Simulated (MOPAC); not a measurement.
# CH6AlNO (SMILES OC[NH][AlH2]) at PM6-DH2X (COSMO acetone)

Aim: the energy difference between two shapes of CH6AlNO at PM6-DH2X (COSMO acetone), from 2 runs. 

Program for the calculation: MOPAC 23.2.5.

6 further runs of the same task are left out: 1 that didn't finish, 5 set aside as unsound or not needed.

### Step 1. The system as given

CH6AlNO has 10 atoms, charge 0, and is taken as a singlet. SMILES: `OC[NH][AlH2]`. Geometry: a GFN2-xTB relaxation, a rough one for these elements and not checked as a minimum. This is one conformer, not always the lowest.

Bond lengths: O1–C2 1.396 Å, C2–N3 1.451 Å, N3–Al4 1.785 Å, O1–H5 0.966 Å, C2–H6 1.097 Å, C2–H7 1.105 Å, N3–H8 1.017 Å, Al4–H9 1.539 Å, Al4–H10 1.543 Å. Some angles: O1–C2–N3 112.9°, C2–N3–Al4 123.2°, O1–C2–H6 105.1°, O1–C2–H7 110.9°, N3–C2–H6 112.0°, N3–C2–H7 107.1°, C2–O1–H5 108.5°, C2–N3–H8 108.9°, Al4–N3–H8 127.9°, N3–Al4–H9 121.0°.

### Step 2. A single-point energy at PM6-DH2X (COSMO acetone)

Contents of input.mop:

```
MULLIK EPS=20.5 PRECISE 1SCF PM6-DH2X AUX(PRECISION=9) THREADS=1
energy of CH6AlNO

O     0.000000  0    0.000000  0    0.000000  0   0   0   0
C     1.396085  1    0.000000  0    0.000000  0   1   0   0
N     1.450524  1  112.913020  1    0.000000  0   2   1   0
Al    1.785228  1  123.207010  1 -113.179490  1   3   2   1
H     0.966215  1  108.464350  1   53.783370  1   1   2   3
H     1.096666  1  105.130680  1  176.147670  1   2   1   5
H     1.105074  1  108.848440  1 -118.843920  1   2   6   1
H     1.016664  1  108.864560  1  -54.421520  1   3   2   6
H     1.538598  1  121.020750  1   80.038550  1   4   3   8
H     1.543275  1  118.994080  1 -175.155960  1   4   9   3
```

Command:

```console
$ mopac input.mop
```

input.out (excerpt; [...] marks lines left out):

```text
MOPAC v23.2.5
PM6-DH2X CALCULATION RESULTS
[...]
           Empirical Formula: C H6 N O Al  =    10 atoms
      MOLECULAR POINT GROUP   :   C1
[...]
          *                 WARNING                   *
          *                                           *
[...]
          *              END OF WARNING               *
          *                                           *
[...]
     SCF FIELD WAS ACHIEVED
[...]
          FINAL HEAT OF FORMATION =          8.98797 KCAL/MOL =      37.60567 KJ/MOL
          VAN DER WAALS AREA      =        119.25 SQUARE ANGSTROMS
          DIELECTRIC ENERGY       =         -0.31520 EV
          COSMO AREA              =        119.25 SQUARE ANGSTROMS
          COSMO VOLUME            =        107.49 CUBIC ANGSTROMS
          IONIZATION POTENTIAL    =          9.077561 EV
          HOMO LUMO ENERGIES (EV) =         -9.078  1.133
          NO. OF FILLED LEVELS    =         12
          MOLECULAR WEIGHT        =         75.0460         POINT GROUP:  C1
[...]
                             CARTESIAN COORDINATES
   1    O        0.000000000     0.000000000     0.000000000
   2    C        1.396085000     0.000000000     0.000000000
   3    N        1.960822255     1.336073242     0.000000000
   4   Al        2.883024168     2.007733335    -1.373118845
   5    H       -0.306014338     0.541490035    -0.739401916
   6    H        1.682338350    -0.566694851     0.894199240
   7    H        1.789934877    -0.518789817    -0.892708209
   8    H        1.700601274     1.802943586     0.864825307
   9    H        4.417698125     2.106453246    -1.325014497
  10    H        2.148991581     2.394144492    -2.674495158
           Empirical Formula: C H6 N O Al  =    10 atoms
[...]
              NET ATOMIC CHARGES AND DIPOLE CONTRIBUTIONS
  ATOM NO.   TYPE          CHARGE      No. of ELECS.   s-Pop       p-Pop       d-Pop
    1          O          -0.633085        6.6331     1.80364     4.82944
    2          C           0.193667        3.8063     1.07488     2.73145
    3          N          -0.756533        5.7565     1.53213     4.22440
    4         Al           0.559752        2.4402     0.99732     1.40306     0.03986
    5          H           0.341046        0.6590     0.65895
    6          H           0.127945        0.8721     0.87206
    7          H           0.108677        0.8913     0.89132
    8          H           0.279322        0.7207     0.72068
    9          H          -0.106126        1.1061     1.10613
   10          H          -0.114665        1.1147     1.11467
 DIPOLE           X         Y         Z       TOTAL
 POINT-CHG.     2.238     0.838    -1.511     2.827
 HYBRID        -0.668     0.323     0.376     0.832
 SUM            1.570     1.160    -1.135     2.258
[...]
 * JOB ENDED NORMALLY *
[...]
```

It took 0.04 s on 1 thread of Arm Neoverse V1, shared host.

### Step 3. The distorted shape at the same level

Contents of mol.mop:

```
PM6-DH2X 1SCF MULLIK SINGLET PRECISE EPS=20.5 AUX(PRECISION=9) THREADS=1
CH6AlNO
OC[NH][AlH2]
O     0.000000  0    0.000000  0    0.000000  0   0   0   0
C     1.429137  1    0.000000  0    0.000000  0   1   0   0
N     1.218400  1  107.511430  1    0.000000  0   2   1   0
Al    2.017890  1  115.102900  1 -117.435130  1   3   2   1
H     0.942451  1   91.659440  1   87.726170  1   1   2   3
H     1.144739  1  101.472790  1  128.727630  1   2   3   4
H     1.139842  1  104.235110  1  101.276230  1   2   6   3
H     1.112652  1  135.053500  1 -179.893020  1   3   2   7
H     1.762713  1  114.234110  1   83.682940  1   4   3   8
H     1.335208  1  117.055150  1 -179.815680  1   4   9   3
```

Command:

```console
$ mopac mol.mop
```

mol.out (excerpt; [...] marks lines left out):

```text
MOPAC v23.2.5
PM6-DH2X CALCULATION RESULTS
[...]
           Empirical Formula: C H6 N O Al  =    10 atoms
      MOLECULAR POINT GROUP   :   C1
[...]
          *                 WARNING                   *
          *                                           *
[...]
          *              END OF WARNING               *
          *                                           *
[...]
     SCF FIELD WAS ACHIEVED
[...]
          FINAL HEAT OF FORMATION =        122.83050 KCAL/MOL =     513.92282 KJ/MOL
          VAN DER WAALS AREA      =        118.99 SQUARE ANGSTROMS
          DIELECTRIC ENERGY       =         -0.53950 EV
          COSMO AREA              =        118.99 SQUARE ANGSTROMS
          COSMO VOLUME            =        107.37 CUBIC ANGSTROMS
          IONIZATION POTENTIAL    =          8.626026 EV
          HOMO LUMO ENERGIES (EV) =         -8.626  0.848
          NO. OF FILLED LEVELS    =         12
          MOLECULAR WEIGHT        =         75.0460         POINT GROUP:  C1
[...]
              NET ATOMIC CHARGES AND DIPOLE CONTRIBUTIONS
  ATOM NO.   TYPE          CHARGE      No. of ELECS.   s-Pop       p-Pop       d-Pop
    1          O          -0.667429        6.6674     1.83379     4.83363
    2          C           0.204572        3.7954     1.05420     2.74123
    3          N          -0.764452        5.7645     1.53531     4.22914
    4         Al           0.572584        2.4274     1.03216     1.36123     0.03403
    5          H           0.323550        0.6764     0.67645
    6          H           0.098829        0.9012     0.90117
    7          H           0.123438        0.8766     0.87656
    8          H           0.296926        0.7031     0.70307
    9          H          -0.129408        1.1294     1.12941
   10          H          -0.058610        1.0586     1.05861
 DIPOLE           X         Y         Z       TOTAL
 POINT-CHG.     3.351     1.288    -3.530     5.035
 HYBRID        -0.840     0.151     0.106     0.860
 SUM            2.511     1.439    -3.424     4.483
[...]
 * JOB ENDED NORMALLY *
[...]
```

Wall time 0.04 s (1 thread of Arm Neoverse V1, shared host).

### Step 4. Summary of results

At PM6-DH2X (COSMO acetone):

| quantity | value |
| --- | --- |
| first shape: dipole moment | 2.26 D |
| first shape: HOMO energy | -9.08 eV |
| first shape: LUMO energy | 1.13 eV |
| first shape: HOMO–LUMO gap | 10.21 eV |
| first shape: heat of formation | 9.0 kcal/mol |
| distorted shape: dipole moment | 4.48 D |
| distorted shape: HOMO energy | -8.63 eV |
| distorted shape: LUMO energy | 0.85 eV |
| distorted shape: HOMO–LUMO gap | 9.47 eV |
| distorted shape: heat of formation | 122.8 kcal/mol |
| energy change with the atoms displaced | 4.937 eV |

With the atoms displaced the energy rises by 4.94 eV (114 kcal/mol). The first shape isn't relaxed at this level, so the change isn't measured from a minimum. Mulliken charges (first shape) run from -1.10 on N3 to +1.07 on Al4. Mulliken charges (distorted shape) run from -1.03 on N3 to +0.97 on Al4.
